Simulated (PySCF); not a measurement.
# Zn²⁺: the SCF solver's settings

Do solver options change the result for Zn²⁺, or only the number of cycles?

The runs use PySCF 2.14.0; method and basis as typed in the scripts.

3 further runs of the same task are left out: 3 that didn't finish.

### 1 The atom

Zn²⁺: 1 atom, charge 2, spin multiplicity 1.

### 2 Base script

Input file input.py:

```python
from pyscf import gto, scf

mol = gto.M(
    atom='Zn 0 0 0',
    basis='jorge-tzp-dkh',
    charge=2,
    spin=0,
    verbose=4,
)
mf = scf.UHF(mol)
mf = mf.sfx2c1e()
mf.kernel()
mf.stability(internal=True, external=True)
mf.dip_moment()
print('orbital energies (hartree):', [e[max(0, n-3):n+3].round(4) for e, n in zip(mf.mo_energy, mol.nelec)])
```

Command:

```bash
OMP_NUM_THREADS=1 python input.py
```

The log of this run is left out.

It gives: E(SCF) = -1793.312341 Eh, 6 cycles, internal stable; real -> complex stable; UHF/UKS -> GHF/GKS stable.

### 3 Second-order solver on

Run 1 changes second-order solver: off → on.

input.py, as its differences from that of step 2:

```diff
@@ -11,2 +11,3 @@
 mf = mf.sfx2c1e()
+mf = mf.newton()
 mf.kernel()
```

Command:

```bash
OMP_NUM_THREADS=1 python input.py
```

Standard output:

```text
PySCF version 2.14.0

[INPUT] verbose = 4
[INPUT] num. atoms = 1
[INPUT] num. electrons = 28
[INPUT] charge = 2
[INPUT] spin (= nelec alpha-beta = 2S) = 0
[INPUT] symmetry False subgroup None
[INPUT] Mole.unit = angstrom
[INPUT] Symbol           X                Y                Z      unit          X                Y                Z       unit  Magmom
[INPUT]  1 Zn     0.000000000000   0.000000000000   0.000000000000 AA    0.000000000000   0.000000000000   0.000000000000 Bohr   0.0

nuclear repulsion = 0
number of shells = 21
number of NR pGTOs = 108
number of NR cGTOs = 65
basis = jorge-tzp-dkh
ecp = {}

******** <class 'pyscf.soscf.newton_ah.SecondOrdersfX2C1eUHF'> ********
method = SecondOrdersfX2C1eUHF
initial guess = minao
damping factor = 0
level_shift factor = 0
DIIS = <class 'pyscf.scf.diis.CDIIS'>
diis_start_cycle = 1
diis_space = 8
diis_damp = 0
SCF conv_tol = 1e-09
SCF conv_tol_grad = None
SCF max_cycles = 50
direct_scf = True
direct_scf_tol = 1e-13
number electrons alpha = 14  beta = 14

******** <class 'pyscf.x2c.sfx2c1e.SpinFreeX2CHelper'> ********
approx = 1e
xuncontract = 1
******** <class 'pyscf.x2c.sfx2c1e.sfX2C1eUHF'> Newton solver flags ********
SCF tol = 1e-09
conv_tol_grad = None
max. SCF cycles = 50
direct_scf = True
direct_scf_tol = 1e-13
max_cycle_inner = 12
max_stepsize = 0.05
ah_start_tol = 1e+09
ah_level_shift = 0
ah_conv_tol = 1e-12
ah_lindep = 1e-14
ah_start_cycle = 1
ah_max_cycle = 40
ah_grad_trust_region = 2.5
kf_interval = 4
kf_trust_region = 5
canonicalization = True
Set conv_tol_grad to 3.16228e-05
[... the frontier-level lines of each cycle are left out ...]
Initial guess E= -1793.3014945058  |g|= 0.200097
macro= 0  E= -1793.3123284043  delta_E= -0.0108339  |g|= 0.200097  2 KF 6 JK
macro= 1  E= -1793.31234050781  delta_E= -1.21035e-05  |g|= 0.000504206  2 KF 7 JK
macro= 2  E= -1793.31234050781  delta_E= 9.09495e-13  |g|= 4.3404e-07  1 KF 2 JK
Canonicalize SCF orbitals
macro X = 3  E=-1793.31234050781  |g|= 4.3404e-07  total 6 KF 19 JK
converged SCF energy = -1793.31234050781  <S^2> = -1.4210855e-14  2S+1 = 1
uhf_internal: lowest eigs of H = [0.90275524 0.90275535 0.90275641]
<class 'pyscf.soscf.newton_ah.SecondOrdersfX2C1eUHF'> wavefunction is stable in the internal stability analysis
uhf_real2complex: lowest eigs of H = [0.42790808 0.42790883 0.42791031]
<class 'pyscf.soscf.newton_ah.SecondOrdersfX2C1eUHF'> wavefunction is stable in the real -> complex stability analysis
uhf_external: lowest eigs of H = [0.39788708 0.39788802 0.39789064]
<class 'pyscf.soscf.newton_ah.SecondOrdersfX2C1eUHF'> wavefunction is stable in the UHF/UKS -> GHF/GKS stability analysis
Dipole moment(X, Y, Z, Debye): -0.00000, -0.00000, -0.00000
orbital energies (hartree): [array([-1.5212, -1.5212, -1.5212, -0.6159, -0.4084, -0.4084]), array([-1.5212, -1.5212, -1.5212, -0.6159, -0.4084, -0.4084])]
```

Wall time 3.8 s (1 thread of Arm Neoverse V1, shared host); peak memory 0.15 GiB.

Result: E(SCF) = -1793.312341 Eh (no change), 3 macro-iterations, internal stable; real -> complex stable; UHF/UKS -> GHF/GKS stable.

### 4 Smearing width 0.2 hartree

Run 2 changes smearing width: none → 0.2 hartree; step after the SCF: stability → none.

input.py, as its differences from that of step 2:

```diff
@@ -11,4 +11,4 @@
 mf = mf.sfx2c1e()
+mf = scf.addons.smearing_(mf, sigma=0.2, method='fermi')
 mf.kernel()
-mf.stability(internal=True, external=True)
 mf.dip_moment()
```

Command:

```bash
OMP_NUM_THREADS=1 python input.py
```

Standard output:

```text
[... 19 set-up lines left out, the same as in an earlier log ...]
******** <class 'pyscf.scf.smearing.SmearingsfX2C1eUHF'> ********
method = SmearingsfX2C1eUHF
[... 17 set-up lines left out, the same as in an earlier log ...]
Set gradient conv threshold to 3.16228e-05
init E= -1794.18816958513
    sigma = 0.2  Optimized mu = -0.392009917899  entropy = 8.76973718755
    Total E(T) = -1790.93440857187  Free energy = -1792.68835600938  E0 = -1791.81138229063
cycle= 1 E= -1790.93440857187  delta_E= 3.25  |g|= 2.27  |ddm|= 0.991
    sigma = 0.2  Optimized mu = -1.70495196295  entropy = 1.22183975255
    Total E(T) = -1792.4086956747  Free energy = -1792.65306362521  E0 = -1792.53087964995
cycle= 2 E= -1792.4086956747  delta_E= -1.47  |g|= 3.69  |ddm|= 0.991
    sigma = 0.2  Optimized mu = -1.33162408296  entropy = 2.95211279619
    Total E(T) = -1792.85633913095  Free energy = -1793.44676169019  E0 = -1793.15155041057
cycle= 3 E= -1792.85633913095  delta_E= -0.448  |g|= 1.16  |ddm|= 0.372
    sigma = 0.2  Optimized mu = -1.16344999342  entropy = 3.99106081837
    Total E(T) = -1792.7591223864  Free energy = -1793.55733455007  E0 = -1793.15822846823
cycle= 4 E= -1792.7591223864  delta_E= 0.0972  |g|= 0.24  |ddm|= 0.152
    sigma = 0.2  Optimized mu = -1.12786939486  entropy = 4.21610923558
    Total E(T) = -1792.71928783531  Free energy = -1793.56250968242  E0 = -1793.14089875887
cycle= 5 E= -1792.71928783531  delta_E= 0.0398  |g|= 0.0467  |ddm|= 0.0337
    sigma = 0.2  Optimized mu = -1.12080456041  entropy = 4.25943971839
    Total E(T) = -1792.71082297645  Free energy = -1793.56271092013  E0 = -1793.13676694829
cycle= 6 E= -1792.71082297645  delta_E= 0.00846  |g|= 0.00573  |ddm|= 0.00741
    sigma = 0.2  Optimized mu = -1.11991798955  entropy = 4.26497835208
    Total E(T) = -1792.70971824115  Free energy = -1793.56271391157  E0 = -1793.13621607636
cycle= 7 E= -1792.70971824115  delta_E= 0.0011  |g|= 0.000176  |ddm|= 0.001
    sigma = 0.2  Optimized mu = -1.11988927687  entropy = 4.26517641887
    Total E(T) = -1792.70967863047  Free energy = -1793.56271391425  E0 = -1793.13619627236
cycle= 8 E= -1792.70967863047  delta_E= 3.96e-05  |g|= 1.11e-05  |ddm|= 3.29e-05
    sigma = 0.2  Optimized mu = -1.11989095327  entropy = 4.26516598095
    Total E(T) = -1792.70968071807  Free energy = -1793.56271391426  E0 = -1793.13619731616
cycle= 9 E= -1792.70968071807  delta_E= -2.09e-06  |g|= 4.03e-07  |ddm|= 1.89e-06
    sigma = 0.2  Optimized mu = -1.11989102012  entropy = 4.2651655093
    Total E(T) = -1792.7096808124  Free energy = -1793.56271391426  E0 = -1793.13619736333
cycle= 10 E= -1792.7096808124  delta_E= -9.43e-08  |g|= 1.02e-08  |ddm|= 6.8e-08
    sigma = 0.2  Optimized mu = -1.11989101955  entropy = 4.2651655143
    Total E(T) = -1792.7096808114  Free energy = -1793.56271391426  E0 = -1793.13619736283
cycle= 11 E= -1792.7096808114  delta_E= 1e-09  |g|= 5.71e-09  |ddm|= 7.68e-10
    sigma = 0.2  Optimized mu = -1.11989101769  entropy = 4.26516553062
    Total E(T) = -1792.70968080814  Free energy = -1793.56271391426  E0 = -1793.1361973612
Extra cycle  E= -1792.70968080814  delta_E= 3.26e-09  |g|= 8.77e-09  |ddm|= 2.43e-09
converged SCF energy = -1792.70968080814  <S^2> = -2.8421709e-14  2S+1 = 1
Dipole moment(X, Y, Z, Debye): -0.00000, -0.00000, -0.00000
orbital energies (hartree): [array([-1.6919, -1.6919, -1.6919, -0.7236, -0.4605, -0.4605]), array([-1.6919, -1.6919, -1.6919, -0.7236, -0.4605, -0.4605])]
```

It took 1.6 s on 1 thread of Arm Neoverse V1, shared host.

The smearing width (0.2 hartree) was meant as a poor choice, so the numbers below may not describe Zn²⁺ as the base run means it. Result: E(SCF) = -1792.709681 Eh, 11 cycles.

The energy is that at the smeared occupations, without the entropy term.

### 5 Smearing width 0.001 hartree

Run 3 changes smearing width: none → 0.001 hartree; step after the SCF: stability → none.

input.py, as its differences from that of step 2:

```diff
@@ -11,4 +11,4 @@
 mf = mf.sfx2c1e()
+mf = scf.addons.smearing_(mf, sigma=0.001, method='fermi')
 mf.kernel()
-mf.stability(internal=True, external=True)
 mf.dip_moment()
```

Command:

```bash
OMP_NUM_THREADS=1 python input.py
```

Standard output:

```text
[... 39 set-up lines left out, the same as in an earlier log ...]
init E= -1794.18816958513
    sigma = 0.001  Optimized mu = -0.565486370246  entropy = -0
    Total E(T) = -1793.3014945058  Free energy = -1793.3014945058  E0 = -1793.3014945058
cycle= 1 E= -1793.3014945058  delta_E= 0.887  |g|= 0.422  |ddm|= 1.28
    sigma = 0.001  Optimized mu = -1.26067593297  entropy = -0
    Total E(T) = -1793.30712412965  Free energy = -1793.30712412965  E0 = -1793.30712412965
cycle= 2 E= -1793.30712412965  delta_E= -0.00563  |g|= 0.313  |ddm|= 0.114
    sigma = 0.001  Optimized mu = -1.12199807194  entropy = -0
    Total E(T) = -1793.31224182645  Free energy = -1793.31224182645  E0 = -1793.31224182645
cycle= 3 E= -1793.31224182645  delta_E= -0.00512  |g|= 0.0448  |ddm|= 0.0393
    sigma = 0.001  Optimized mu = -1.10713633796  entropy = -0
    Total E(T) = -1793.31234030638  Free energy = -1793.31234030638  E0 = -1793.31234030638
cycle= 4 E= -1793.31234030638  delta_E= -9.85e-05  |g|= 0.00163  |ddm|= 0.00864
    sigma = 0.001  Optimized mu = -1.106433142  entropy = -0
    Total E(T) = -1793.31234050709  Free energy = -1793.31234050709  E0 = -1793.31234050709
cycle= 5 E= -1793.31234050709  delta_E= -2.01e-07  |g|= 8.1e-05  |ddm|= 0.000348
    sigma = 0.001  Optimized mu = -1.10646546792  entropy = -0
    Total E(T) = -1793.31234050781  Free energy = -1793.31234050781  E0 = -1793.31234050781
cycle= 6 E= -1793.31234050781  delta_E= -7.19e-10  |g|= 6.6e-06  |ddm|= 3.8e-05
    sigma = 0.001  Optimized mu = -1.10646328943  entropy = -0
    Total E(T) = -1793.31234050781  Free energy = -1793.31234050781  E0 = -1793.31234050781
Extra cycle  E= -1793.31234050781  delta_E= -3.18e-12  |g|= 4.16e-06  |ddm|= 3.33e-06
converged SCF energy = -1793.31234050781  <S^2> = -2.1316282e-14  2S+1 = 1
Dipole moment(X, Y, Z, Debye): -0.00000, -0.00000, -0.00000
orbital energies (hartree): [array([-1.5212, -1.5212, -1.5212, -0.6159, -0.4084, -0.4084]), array([-1.5212, -1.5212, -1.5212, -0.6159, -0.4084, -0.4084])]
```

Wall time 1.4 s (1 thread of Arm Neoverse V1, shared host).

This run: E(SCF) = -1793.312341 Eh (no change), 6 cycles.

The energy is that at the smeared occupations, without the entropy term.

### 6 DIIS space 12

Run 4 changes DIIS space: default → 12.

input.py, as its differences from that of step 2:

```diff
@@ -11,2 +11,3 @@
 mf = mf.sfx2c1e()
+mf.diis_space = 12
 mf.kernel()
```

Command:

```bash
OMP_NUM_THREADS=1 python input.py
```

Standard output:

```text
[... 19 set-up lines left out, the same as in an earlier log ...]
******** <class 'pyscf.x2c.sfx2c1e.sfX2C1eUHF'> ********
method = sfX2C1eUHF
[... 5 set-up lines left out, the same as in an earlier log ...]
diis_space = 12
[... 12 set-up lines left out, the same as in an earlier log ...]
init E= -1794.18816958513
[... the frontier-level lines of each cycle are left out ...]
cycle= 1 E= -1793.3014945058  delta_E= 0.887  |g|=  0.2  |ddm|= 1.28
cycle= 2 E= -1793.30712412965  delta_E= -0.00563  |g|= 0.234  |ddm|= 0.114
cycle= 3 E= -1793.31224182645  delta_E= -0.00512  |g|= 0.0321  |ddm|= 0.0393
cycle= 4 E= -1793.31234030638  delta_E= -9.85e-05  |g|= 0.00133  |ddm|= 0.00864
cycle= 5 E= -1793.31234050709  delta_E= -2.01e-07  |g|= 6.82e-05  |ddm|= 0.000348
cycle= 6 E= -1793.31234050781  delta_E= -7.19e-10  |g|= 5.99e-06  |ddm|= 3.8e-05
Extra cycle  E= -1793.31234050781  delta_E= -3.18e-12  |g|= 3.09e-06  |ddm|= 3.33e-06
converged SCF energy = -1793.31234050781  <S^2> = -2.1316282e-14  2S+1 = 1
uhf_internal: lowest eigs of H = [0.90275642 0.90275654 0.90275749]
<class 'pyscf.x2c.sfx2c1e.sfX2C1eUHF'> wavefunction is stable in the internal stability analysis
uhf_real2complex: lowest eigs of H = [0.42790866 0.42790877 0.42790945]
<class 'pyscf.x2c.sfx2c1e.sfX2C1eUHF'> wavefunction is stable in the real -> complex stability analysis
uhf_external: lowest eigs of H = [0.39788773 0.39788833 0.39789131]
<class 'pyscf.x2c.sfx2c1e.sfX2C1eUHF'> wavefunction is stable in the UHF/UKS -> GHF/GKS stability analysis
Dipole moment(X, Y, Z, Debye): -0.00000, -0.00000, -0.00000
orbital energies (hartree): [array([-1.5212, -1.5212, -1.5212, -0.6159, -0.4084, -0.4084]), array([-1.5212, -1.5212, -1.5212, -0.6159, -0.4084, -0.4084])]
```

Run time: 3.6 s. Hardware: 1 thread of Arm Neoverse V1, shared host.

Outcome: E(SCF) = -1793.312341 Eh (no change), 6 cycles, internal stable; real -> complex stable; UHF/UKS -> GHF/GKS stable.

### 7 Smearing width 0.005 hartree

Run 5 changes smearing width: none → 0.005 hartree; step after the SCF: stability → none.

input.py, as its differences from that of step 2:

```diff
@@ -11,4 +11,4 @@
 mf = mf.sfx2c1e()
+mf = scf.addons.smearing_(mf, sigma=0.005, method='fermi')
 mf.kernel()
-mf.stability(internal=True, external=True)
 mf.dip_moment()
```

Command:

```bash
OMP_NUM_THREADS=1 python input.py
```

Standard output:

```text
[... 39 set-up lines left out, the same as in an earlier log ...]
init E= -1794.18816958513
    sigma = 0.005  Optimized mu = -0.495513229225  entropy = -0
    Total E(T) = -1793.3014945058  Free energy = -1793.3014945058  E0 = -1793.3014945058
cycle= 1 E= -1793.3014945058  delta_E= 0.887  |g|= 0.422  |ddm|= 1.28
    sigma = 0.005  Optimized mu = -1.26067593297  entropy = -0
    Total E(T) = -1793.30712412965  Free energy = -1793.30712412965  E0 = -1793.30712412965
cycle= 2 E= -1793.30712412965  delta_E= -0.00563  |g|= 0.313  |ddm|= 0.114
    sigma = 0.005  Optimized mu = -1.12199807194  entropy = -0
    Total E(T) = -1793.31224182645  Free energy = -1793.31224182645  E0 = -1793.31224182645
cycle= 3 E= -1793.31224182645  delta_E= -0.00512  |g|= 0.0448  |ddm|= 0.0393
    sigma = 0.005  Optimized mu = -1.10713633796  entropy = -0
    Total E(T) = -1793.31234030638  Free energy = -1793.31234030638  E0 = -1793.31234030638
cycle= 4 E= -1793.31234030638  delta_E= -9.85e-05  |g|= 0.00163  |ddm|= 0.00864
    sigma = 0.005  Optimized mu = -1.106433142  entropy = -0
    Total E(T) = -1793.31234050709  Free energy = -1793.31234050709  E0 = -1793.31234050709
cycle= 5 E= -1793.31234050709  delta_E= -2.01e-07  |g|= 8.1e-05  |ddm|= 0.000348
    sigma = 0.005  Optimized mu = -1.10646546792  entropy = -0
    Total E(T) = -1793.31234050781  Free energy = -1793.31234050781  E0 = -1793.31234050781
cycle= 6 E= -1793.31234050781  delta_E= -7.19e-10  |g|= 6.6e-06  |ddm|= 3.8e-05
    sigma = 0.005  Optimized mu = -1.10646328943  entropy = -0
    Total E(T) = -1793.31234050781  Free energy = -1793.31234050781  E0 = -1793.31234050781
Extra cycle  E= -1793.31234050781  delta_E= -3.18e-12  |g|= 4.16e-06  |ddm|= 3.33e-06
converged SCF energy = -1793.31234050781  <S^2> = -2.1316282e-14  2S+1 = 1
Dipole moment(X, Y, Z, Debye): -0.00000, -0.00000, -0.00000
orbital energies (hartree): [array([-1.5212, -1.5212, -1.5212, -0.6159, -0.4084, -0.4084]), array([-1.5212, -1.5212, -1.5212, -0.6159, -0.4084, -0.4084])]
```

It took 1.3 s on 1 thread of Arm Neoverse V1, shared host.

Outcome: E(SCF) = -1793.312341 Eh (no change), 6 cycles.

The energy is that at the smeared occupations, without the entropy term.

### 8 Point-group symmetry on

Run 6 changes point-group symmetry: off → on.

input.py, as its differences from that of step 2:

```diff
@@ -7,2 +7,3 @@
     spin=0,
+    symmetry=True,
     verbose=4,
```

Command:

```bash
OMP_NUM_THREADS=1 python input.py
```

Standard output:

```text
[lines on the frontier levels of each cycle are left out]
[... 7 set-up lines left out, the same as in an earlier log ...]
[INPUT] symmetry True subgroup None
[... 5 set-up lines left out, the same as in an earlier log ...]
point group symmetry = SO3
symmetry origin: [0. 0. 0.]
symmetry axis x: [1. 0. 0.]
symmetry axis y: [0. 1. 0.]
symmetry axis z: [0. 0. 1.]
num. orbitals of irrep s+0 = 9
num. orbitals of irrep p-1 = 6
num. orbitals of irrep p+0 = 6
num. orbitals of irrep p+1 = 6
num. orbitals of irrep d-2 = 3
num. orbitals of irrep d-1 = 3
num. orbitals of irrep d+0 = 3
num. orbitals of irrep d+1 = 3
num. orbitals of irrep d+2 = 3
num. orbitals of irrep f-3 = 2
num. orbitals of irrep f-2 = 2
num. orbitals of irrep f-1 = 2
num. orbitals of irrep f+0 = 2
num. orbitals of irrep f+1 = 2
num. orbitals of irrep f+2 = 2
num. orbitals of irrep f+3 = 2
num. orbitals of irrep g-4 = 1
num. orbitals of irrep g-3 = 1
num. orbitals of irrep g-2 = 1
num. orbitals of irrep g-1 = 1
num. orbitals of irrep g+0 = 1
num. orbitals of irrep g+1 = 1
num. orbitals of irrep g+2 = 1
num. orbitals of irrep g+3 = 1
num. orbitals of irrep g+4 = 1
[... 6 set-up lines left out, the same as in an earlier log ...]
******** <class 'pyscf.x2c.sfx2c1e.sfX2C1eSymAdaptedUHF'> ********
method = sfX2C1eSymAdaptedUHF
[... 17 set-up lines left out, the same as in an earlier log ...]
Freeze 0 electrons in irreps []
    28 free electrons in irreps s+0 p-1 p+0 p+1 d-2 d-1 d+0 d+1 d+2 f-3 f-2 f-1 f+0 f+1 f+2 f+3 g-4 g-3 g-2 g-1 g+0 g+1 g+2 g+3 g+4
[... 1 set-up line left out, the same as in an earlier log ...]
init E= -1794.18816958513
cycle= 1 E= -1793.3014945058  delta_E= 0.887  |g|=  0.2  |ddm|= 1.28
cycle= 2 E= -1793.30712412966  delta_E= -0.00563  |g|= 0.234  |ddm|= 0.114
cycle= 3 E= -1793.31224182645  delta_E= -0.00512  |g|= 0.0321  |ddm|= 0.0393
cycle= 4 E= -1793.31234030638  delta_E= -9.85e-05  |g|= 0.00133  |ddm|= 0.00864
cycle= 5 E= -1793.31234050709  delta_E= -2.01e-07  |g|= 6.82e-05  |ddm|= 0.000348
cycle= 6 E= -1793.31234050781  delta_E= -7.23e-10  |g|= 5.99e-06  |ddm|= 3.8e-05
Extra cycle  E= -1793.31234050781  delta_E= -1.36e-12  |g|= 3.09e-06  |ddm|= 3.33e-06
converged SCF energy = -1793.31234050781  <S^2> = -2.4868996e-14  2S+1 = 1
uhf_internal: lowest eigs of H = [4.5282009  7.75855944 8.53013669]
<class 'pyscf.x2c.sfx2c1e.sfX2C1eSymAdaptedUHF'> wavefunction is stable in the internal stability analysis
uhf_real2complex: lowest eigs of H = [1.43300584 3.83385515 4.2560329 ]
<class 'pyscf.x2c.sfx2c1e.sfX2C1eSymAdaptedUHF'> wavefunction is stable in the real -> complex stability analysis
uhf_external: lowest eigs of H = [1.16021109 3.77650405 4.19562474]
<class 'pyscf.x2c.sfx2c1e.sfX2C1eSymAdaptedUHF'> wavefunction is stable in the UHF/UKS -> GHF/GKS stability analysis
Dipole moment(X, Y, Z, Debye): -0.00000,  0.00000,  0.00000
orbital energies (hartree): [array([-1.5212, -1.5212, -1.5212, -0.6159, -0.4084, -0.4084]), array([-1.5212, -1.5212, -1.5212, -0.6159, -0.4084, -0.4084])]
```

Run time: 2.5 s. Hardware: 1 thread of Arm Neoverse V1, shared host.

This run: E(SCF) = -1793.312341 Eh (no change), 6 cycles, internal stable; real -> complex stable; UHF/UKS -> GHF/GKS stable (within the imposed point group only).

With symmetry on, only rotations that keep the point group are tested. A lower solution that breaks the symmetry may exist.

### 9 Comparison

```
                                     run  E(SCF) (hartree)  from base (eV)   cycles  gap (eV)              after the SCF
                                    base      -1793.312341               0        6     24.63                     stable
                  second-order solver on      -1793.312341          0.0000  3 macro     24.63                     stable
smearing width 0.2 hartree (poor choice)      -1792.709681  not comparable       11       n/a                        n/a
            smearing width 0.001 hartree      -1793.312341          0.0000        6       n/a                        n/a
                           DIIS space 12      -1793.312341          0.0000        6     24.63                     stable
            smearing width 0.005 hartree      -1793.312341          0.0000        6       n/a                        n/a
                 point-group symmetry on      -1793.312341          0.0000        6     24.63  stable (point group kept)
```

Wall time on 1 thread of Arm Neoverse V1, shared host, start-up included: base 3.7 s; second-order solver on 3.8 s; smearing width 0.2 hartree (poor choice) 1.6 s; smearing width 0.001 hartree 1.4 s; DIIS space 12 3.6 s; smearing width 0.005 hartree 1.3 s; point-group symmetry on 2.5 s.

Distance from each run's final energy (log10 hartree) by cycle:

```
                                     run  cycle 1  cycle 2  cycle 3  cycle 5  cycle 8  cycle 12
                                    base     -2.0     -2.3     -4.0     -9.1     done      done
                  second-order solver on     -4.9    < -11    < -11     done     done      done
smearing width 0.2 hartree (poor choice)      0.2     -0.5     -0.8     -2.0     -5.7      done
            smearing width 0.001 hartree     -2.0     -2.3     -4.0     -9.1     done      done
                           DIIS space 12     -2.0     -2.3     -4.0     -9.1     done      done
            smearing width 0.005 hartree     -2.0     -2.3     -4.0     -9.1     done      done
                 point-group symmetry on     -2.0     -2.3     -4.0     -9.1     done      done
```

**Reading.** The SCF energy stays the same, to the digits that matter, with second-order solver on or smearing width 0.001 hartree or DIIS space 12 or smearing width 0.005 hartree or point-group symmetry on. With smearing width 0.001 hartree, DIIS space 12, smearing width 0.005 hartree, point-group symmetry on the path hardly changes: 6 cycles against 6. The cycles with DIIS space 12 repeat those of the base digit for digit, so the setting never acted. Rows marked «poor choice» come from settings spoiled on purpose.
